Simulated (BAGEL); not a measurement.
# One shape, several levels: triplet C2H4AlCl

We compute a comparison of 4 runs (UHF/STO-3G, ROHF/6-31G*, UHF/6-31G*, ROHF/def2-SVP) of triplet C2H4AlCl. 

The calculation is run with BAGEL 1.2.2.

## (1) The system as given

The species is C2H4AlCl (8 atoms), meant as a triplet with charge 0. SMILES of the parent species: `C=[CH][AlH][Cl]`. Geometry: relaxed at PBE0-D4/def2-TZVP. This is one conformer, not always the lowest. That shape belongs to the parent species and isn't relaxed for this state.

Bond lengths: C1–C2 1.335 Å, C2–Al3 1.929 Å, Al3–Cl4 2.104 Å, C1–H5 1.088 Å, C1–H6 1.088 Å, C2–H7 1.090 Å, Al3–H8 1.576 Å. Angles: C1–C2–Al3 121.5°, C2–Al3–Cl4 116.6°, C1–C2–H7 117.1°, Al3–C2–H7 121.4°, C2–C1–H5 121.8°, C2–C1–H6 122.6°, C2–Al3–H8 125.7°, Cl4–Al3–H8 117.6°, H5–C1–H6 115.6°.

## (2) The energy at UHF/STO-3G (density fitting with qzvpp-jkfit) (run 1)

Input file hf.json:

```json
{ "bagel": [

{
  "title": "molecule",
  "basis": "sto-3g",
  "df_basis": "qzvpp-jkfit",
  "angstrom": true,
  "geometry": [
    { "atom": "C", "xyz": [      -0.360500,       1.303800,      -0.310600 ] },
    { "atom": "C", "xyz": [       0.455600,       0.478900,       0.350300 ] },
    { "atom": "Al", "xyz": [       0.279600,      -1.437300,       0.212700 ] },
    { "atom": "Cl", "xyz": [      -1.264200,      -2.156100,      -1.022900 ] },
    { "atom": "H", "xyz": [      -1.156200,       0.930300,      -0.951000 ] },
    { "atom": "H", "xyz": [      -0.276800,       2.387000,      -0.246600 ] },
    { "atom": "H", "xyz": [       1.226800,       0.936000,       0.970800 ] },
    { "atom": "H", "xyz": [       1.187800,      -2.499800,       0.941600 ] }
  ]
},

{ "title": "uhf", "charge": 0, "nopen": 2 },

{ "title": "print", "file": "orbitals.molden", "orbitals": true }

]}
```

On the command line:

```console
BAGEL_NUM_THREADS=1 BAGEL hf.json > hf.out
```

Standard output:

```text
* using 1 threads per process

  ===============================================================
  ===============================================================

  *** Geometry ***

  { "atom" : "C", "xyz" : [     -0.681246,      2.463825,     -0.586949 ] },
  { "atom" : "C", "xyz" : [      0.860959,      0.904990,      0.661971 ] },
  { "atom" : "Al", "xyz" : [      0.528367,     -2.716103,      0.401945 ] },
  { "atom" : "Cl", "xyz" : [     -2.388992,     -4.074438,     -1.933001 ] },
  { "atom" : "H", "xyz" : [     -2.184901,      1.758012,     -1.797130 ] },
  { "atom" : "H", "xyz" : [     -0.523076,      4.510776,     -0.466006 ] },
  { "atom" : "H", "xyz" : [      2.318316,      1.768784,      1.834546 ] },
  { "atom" : "H", "xyz" : [      2.244617,     -4.723937,      1.779366 ] },

  Number of auxiliary basis functions:      478

  Since a DF basis is specified, we compute 2- and 3-index integrals:
    o Being stored without compression. Storage requirement is 0.004 GB

  Number of basis functions:       32
  Number of electrons      :       46

    * METHOD: MOLECULE                             0.15

  *** Open-shell HF ***

  === Nuclear Repulsion ===
   172.9576704442

      * DIIS with orbital gradients will be used.

  === UHF iteration (sto-3g) ===
      0       -770.60061723          0.01866087           0.04
      1       -770.65666769          0.00434137           0.04
      2       -770.66163961          0.00142164           0.04
      3       -770.66302853          0.00045120           0.04
      4       -770.66332132          0.00016531           0.04
      5       -770.66339288          0.00002167           0.04
      6       -770.66339853          0.00000606           0.04
      7       -770.66340003          0.00000215           0.04
      8       -770.66340042          0.00000092           0.04
      9       -770.66340053          0.00000032           0.04
     10       -770.66340054          0.00000014           0.04
     11       -770.66340055          0.00000006           0.04
     12       -770.66340055          0.00000002           0.04
     13       -770.66340055          0.00000001           0.04
    * SCF iteration converged.

    * S^2 (UHF) is 2.0230

    * Permanent dipole moment:
           (   -0.910485,    -0.489930,    -0.729004) a.u.

    * METHOD: UHF                                  0.60

    * METHOD: PRINT                                0.00

  ===============================================================
```

Run time: 0.99 s. Hardware: 1 thread of AMD EPYC 7B13 (Zen 3), shared host; peak memory 0.08 GiB.

## (3) The energy at ROHF/6-31G(d) (density fitting with qzvpp-jkfit, spherical functions) (run 2)

Input file input.json:

```json
{ "bagel" : [

{
  "title" : "molecule",
  "basis" : "6-31gs.json",
  "df_basis" : "qzvpp-jkfit",
  "angstrom" : true,
  "geometry" : [
    { "atom" : "C", "xyz" : [      -0.360500,       1.303800,      -0.310600 ] },
    { "atom" : "C", "xyz" : [       0.455600,       0.478900,       0.350300 ] },
    { "atom" : "Al", "xyz" : [       0.279600,      -1.437300,       0.212700 ] },
    { "atom" : "Cl", "xyz" : [      -1.264200,      -2.156100,      -1.022900 ] },
    { "atom" : "H", "xyz" : [      -1.156200,       0.930300,      -0.951000 ] },
    { "atom" : "H", "xyz" : [      -0.276800,       2.387000,      -0.246600 ] },
    { "atom" : "H", "xyz" : [       1.226800,       0.936000,       0.970800 ] },
    { "atom" : "H", "xyz" : [       1.187800,      -2.499800,       0.941600 ] }
  ]
},

{ "title" : "rohf", "nopen" : 2 },

{ "title" : "print", "file" : "orbitals.molden", "orbitals" : true }

]}
```

The basis set 6-31G* is read from a file made from the Basis Set Exchange's data (not shown).

On the command line:

```console
BAGEL_NUM_THREADS=1 BAGEL input.json > input.out
```

Standard output:

```text
* using 1 threads per process

  ===============================================================
  ===============================================================

  *** Geometry ***

  { "atom" : "C", "xyz" : [     -0.681246,      2.463825,     -0.586949 ] },
  { "atom" : "C", "xyz" : [      0.860959,      0.904990,      0.661971 ] },
  { "atom" : "Al", "xyz" : [      0.528367,     -2.716103,      0.401945 ] },
  { "atom" : "Cl", "xyz" : [     -2.388992,     -4.074438,     -1.933001 ] },
  { "atom" : "H", "xyz" : [     -2.184901,      1.758012,     -1.797130 ] },
  { "atom" : "H", "xyz" : [     -0.523076,      4.510776,     -0.466006 ] },
  { "atom" : "H", "xyz" : [      2.318316,      1.768784,      1.834546 ] },
  { "atom" : "H", "xyz" : [      2.244617,     -4.723937,      1.779366 ] },

  Number of auxiliary basis functions:      478

  Since a DF basis is specified, we compute 2- and 3-index integrals:
    o Being stored without compression. Storage requirement is 0.020 GB

  Number of basis functions:       72
  Number of electrons      :       46

    * METHOD: MOLECULE                             0.23

  *** Open-shell HF ***

  === Nuclear Repulsion ===
   172.9576704442

      * DIIS with orbital gradients will be used.

  === ROHF iteration (6-31gs.json) ===
      0       -779.14306881          0.03028519           0.11
      1       -779.24993161          0.01654092           0.10
      2       -779.28029778          0.00882949           0.10
      3       -779.29152677          0.00268870           0.10
      4       -779.29528052          0.00113498           0.10
      5       -779.29624827          0.00038670           0.11
      6       -779.29649780          0.00015917           0.11
      7       -779.29654384          0.00009431           0.10
      8       -779.29654977          0.00005671           0.09
      9       -779.29655895          0.00004966           0.10
     10       -779.29656149          0.00005371           0.09
     11       -779.29655773          0.00004083           0.09
     12       -779.29655665          0.00002763           0.10
     13       -779.29655652          0.00001518           0.10
     14       -779.29655725          0.00000694           0.10
     15       -779.29655721          0.00000442           0.10
     16       -779.29655692          0.00000359           0.12
     17       -779.29655711          0.00000286           0.09
     18       -779.29655761          0.00000222           0.09
     19       -779.29655694          0.00000196           0.09
     20       -779.29655667          0.00000203           0.09
     21       -779.29655631          0.00000191           0.09
     22       -779.29655642          0.00000194           0.09
     23       -779.29655641          0.00000194           0.09
     24       -779.29655668          0.00000145           0.09
     25       -779.29655683          0.00000097           0.09
     26       -779.29655671          0.00000051           0.09
     27       -779.29655653          0.00000033           0.10
     28       -779.29655646          0.00000024           0.09
     29       -779.29655641          0.00000020           0.09
     30       -779.29655642          0.00000021           0.09
     31       -779.29655643          0.00000020           0.09
     32       -779.29655642          0.00000017           0.09
     33       -779.29655640          0.00000014           0.09
     34       -779.29655639          0.00000011           0.09
     35       -779.29655635          0.00000004           0.09
     36       -779.29655641          0.00000003           0.09
     37       -779.29655641          0.00000002           0.09
     38       -779.29655642          0.00000001           0.09
    * SCF iteration converged.

    * S^2 (ROHF) is 2.0000

    * Permanent dipole moment:
           (   -0.639889,    -0.726342,    -0.510956) a.u.

    * METHOD: ROHF                                 3.88

    * METHOD: PRINT                                0.02

  ===============================================================
```

It took 4.5 s on 1 thread of AMD EPYC 7B13 (Zen 3), shared host; peak memory 0.1 GiB.

Run 3 isn't shown in full; the table further down has it.

## (4) A single-point energy at ROHF/def2-SVP (density fitting with qzvpp-jkfit) (run 4)

Input file calc.json:

```json
{ "bagel": [

{
  "title": "molecule",
  "basis": "svp",
  "df_basis": "qzvpp-jkfit",
  "angstrom": "true",
  "geometry": [
    { "atom": "C", "xyz": [      -0.360500,       1.303800,      -0.310600 ] },
    { "atom": "C", "xyz": [       0.455600,       0.478900,       0.350300 ] },
    { "atom": "Al", "xyz": [       0.279600,      -1.437300,       0.212700 ] },
    { "atom": "Cl", "xyz": [      -1.264200,      -2.156100,      -1.022900 ] },
    { "atom": "H", "xyz": [      -1.156200,       0.930300,      -0.951000 ] },
    { "atom": "H", "xyz": [      -0.276800,       2.387000,      -0.246600 ] },
    { "atom": "H", "xyz": [       1.226800,       0.936000,       0.970800 ] },
    { "atom": "H", "xyz": [       1.187800,      -2.499800,       0.941600 ] }
  ]
},

{
  "title": "rohf",
  "nopen": 2
},

{
  "title": "print",
  "file": "orbitals.molden",
  "orbitals": "true"
}

]}
```

On the command line:

```console
BAGEL_NUM_THREADS=1 BAGEL calc.json > calc.out
```

Standard output:

```text
* using 1 threads per process

  ===============================================================
  ===============================================================

  *** Geometry ***

  { "atom" : "C", "xyz" : [     -0.681246,      2.463825,     -0.586949 ] },
  { "atom" : "C", "xyz" : [      0.860959,      0.904990,      0.661971 ] },
  { "atom" : "Al", "xyz" : [      0.528367,     -2.716103,      0.401945 ] },
  { "atom" : "Cl", "xyz" : [     -2.388992,     -4.074438,     -1.933001 ] },
  { "atom" : "H", "xyz" : [     -2.184901,      1.758012,     -1.797130 ] },
  { "atom" : "H", "xyz" : [     -0.523076,      4.510776,     -0.466006 ] },
  { "atom" : "H", "xyz" : [      2.318316,      1.768784,      1.834546 ] },
  { "atom" : "H", "xyz" : [      2.244617,     -4.723937,      1.779366 ] },

  Number of auxiliary basis functions:      478

  Since a DF basis is specified, we compute 2- and 3-index integrals:
    o Being stored without compression. Storage requirement is 0.027 GB

  Number of basis functions:       84
  Number of electrons      :       46

    * METHOD: MOLECULE                             0.22

  *** Open-shell HF ***

  === Nuclear Repulsion ===
   172.9576704442

      * DIIS with orbital gradients will be used.

  === ROHF iteration (svp) ===
      0       -778.85712428          0.03159732           0.13
      1       -778.98315803          0.02126978           0.12
      2       -779.03086492          0.01158512           0.12
      3       -779.05152161          0.00253338           0.12
      4       -779.05601734          0.00111203           0.13
      5       -779.05722771          0.00035360           0.12
      6       -779.05753869          0.00016084           0.12
      7       -779.05760136          0.00009061           0.12
      8       -779.05760386          0.00004507           0.12
      9       -779.05762806          0.00004278           0.12
     10       -779.05763231          0.00004524           0.12
     11       -779.05763367          0.00003498           0.13
     12       -779.05762916          0.00002469           0.12
     13       -779.05762690          0.00001666           0.17
     14       -779.05762647          0.00001022           0.11
     15       -779.05762677          0.00000651           0.11
     16       -779.05762826          0.00000424           0.11
     17       -779.05762794          0.00000218           0.11
     18       -779.05763064          0.00000153           0.11
     19       -779.05763002          0.00000129           0.13
     20       -779.05763089          0.00000105           0.12
     21       -779.05763077          0.00000110           0.11
     22       -779.05763045          0.00000092           0.11
     23       -779.05763074          0.00000060           0.12
     24       -779.05763082          0.00000027           0.11
     25       -779.05763074          0.00000018           0.13
     26       -779.05763077          0.00000007           0.11
     27       -779.05763073          0.00000004           0.11
     28       -779.05763071          0.00000002           0.12
     29       -779.05763071          0.00000002           0.11
     30       -779.05763071          0.00000001           0.11
     31       -779.05763071          0.00000001           0.11
     32       -779.05763071          0.00000001           0.11
     33       -779.05763071          0.00000001           0.11
     34       -779.05763071          0.00000001           0.11
     35       -779.05763071          0.00000001           0.11
    * SCF iteration converged.

    * S^2 (ROHF) is 2.0000

    * Permanent dipole moment:
           (   -0.558882,    -0.439500,    -0.446924) a.u.

    * METHOD: ROHF                                 4.47

    * METHOD: PRINT                                0.03

  ===============================================================
```

Run time: 5.1 s. Hardware: 1 thread of AMD EPYC 7B13 (Zen 3), shared host; peak memory 0.12 GiB.

## (5) All runs side by side

| run | level | energy (Eh) | dipole moment (D) | ⟨S²⟩ | wall time |
| --- | --- | --- | --- | --- | --- |
| 1 | UHF/STO-3G (density fitting with qzvpp-jkfit) | -770.663401 | 3.22 | 2.023 | 0.99 s |
| 2 | ROHF/6-31G* (density fitting with qzvpp-jkfit, spherical functions) | -779.296556 | 2.78 | 2.000 | 4.5 s |
| 3 | UHF/6-31G* (density fitting with qzvpp-jkfit, spherical functions) | -779.305877 | 3.14 | 2.062 | 3.9 s |
| 4 | ROHF/def2-SVP (density fitting with qzvpp-jkfit) | -779.057631 | 2.13 | 2.000 | 5.1 s |

## (6) What came out

| quantity | value |
| --- | --- |
| run 4: total energy | -779.05763 Eh |
| run 4: dipole moment | 2.13 D |
| run 4: ⟨S²⟩ | 2.000 |

What this shows: The dipole moment runs from 2.13 D (ROHF/def2-SVP) to 3.22 D (UHF/STO-3G). The two ends differ in method and basis. In run 1 the basis is minimal, so dipoles, gaps and forces are rough. All runs together took 15 s, the longest 5.1 s.
